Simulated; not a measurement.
# Ba2CoWO6: the cost of one run

Method: DFT PBE+U, scalar-relativistic, plane waves, PAW.

2 further runs of the same task are left out: 2 that didn't finish.

## (1) The structure to begin with

Symmetry: I4/mmm, No. 139, tetragonal system. Conventional cell: a = 5.756 Å, b = 5.756 Å, c = 8.437 Å, α = 90.00°, β = 90.00°, γ = 90.00°. Ba (site symmetry -4m2) has 12 O at 2.88 to 2.93 Å as nearest neighbours. Around Co (site symmetry 4/mmm) lie 6 O at 2.10 to 2.26 Å. W (site symmetry 4/mmm) has 6 O at 1.96 to 1.97 Å as nearest neighbours. O (site symmetry m2m) is surrounded by 1 W at 1.97 Å and 1 Co at 2.10 Å. Around O (site symmetry 4mm) lie 1 W at 1.96 Å and 1 Co at 2.26 Å.

Coordinates:

```
CELL_PARAMETERS angstrom
5.75635 0.00000 0.00000
0.00000 5.75635 0.00000
-2.87818 -2.87818 4.21833
ATOMIC_POSITIONS crystal
Ba 0.75000 0.25000 0.50000
Ba 0.25000 0.75000 0.50000
Co 0.00000 0.00000 0.00000
W 0.50000 0.50000 0.00000
O 0.74148 0.74148 0.00000
O 0.26794 0.26794 0.53589
O 0.25852 0.74148 0.00000
O 0.74148 0.25852 0.00000
O 0.73206 0.73206 0.46411
O 0.25852 0.25852 0.00000
```

The structure comes from the Materials Project (structure only).

## (2) Ground state at the listed geometry

input.yaml

```yaml
crystal:
  lattice:
    - [5.7563537744, 0.0, 0.0]
    - [0.0, 5.7563537744, 0.0]
    - [-2.8781768872, -2.8781768872, 4.2183319934]
  atoms:
    - { symbol: Ba, position: [0.75, 0.25, 0.5] }
    - { symbol: Ba, position: [0.25, 0.75, 0.5] }
    - { symbol: Co, position: [0.0, 0.0, 0.0], spin: 3.0 }
    - { symbol: W, position: [0.5, 0.5, 0.0] }
    - { symbol: O, position: [0.7414815, 0.7414815, 0.0] }
    - { symbol: O, position: [0.2679435, 0.2679435, 0.535887] }
    - { symbol: O, position: [0.2585185, 0.7414815, 0.0] }
    - { symbol: O, position: [0.7414815, 0.2585185, 0.0] }
    - { symbol: O, position: [0.7320565, 0.7320565, 0.464113] }
    - { symbol: O, position: [0.2585185, 0.2585185, 0.0] }
magnetization:
  spin_polarized: true
basis:
  ecutwfc: 420
  fft_grid_basis: typed
kpoints:
  mp_grid: { grid: [6, 6, 6] }
hamiltonian:
  xc: pbe
  hubbard:
    sites:
      - { species: Co, l: d, u_eff: 3.32 }
      - { species: W, l: d, u_eff: 6.2 }
  pseudopotentials: { kind: paw }
scf:
  occupations: { method: gaussian, width: 0.05 }
output:
  forces: true
  stress: true
  eigenvalues: true
  bader: true
  write_density: true
  volumetric_format: npy
  populations: true
  elf: true
```

The run is started by

```console
$ dft run input.yaml --threads 2 --pin off --max-ram 4096MiB --backend cpu --events-out ev --progress --plain --runs-dir out
```

**Question.** How long does this run take on 2 threads of Arm Neoverse N1, shared host, and how much memory does it need?

About 12 min, with a peak of 2.8 GiB.
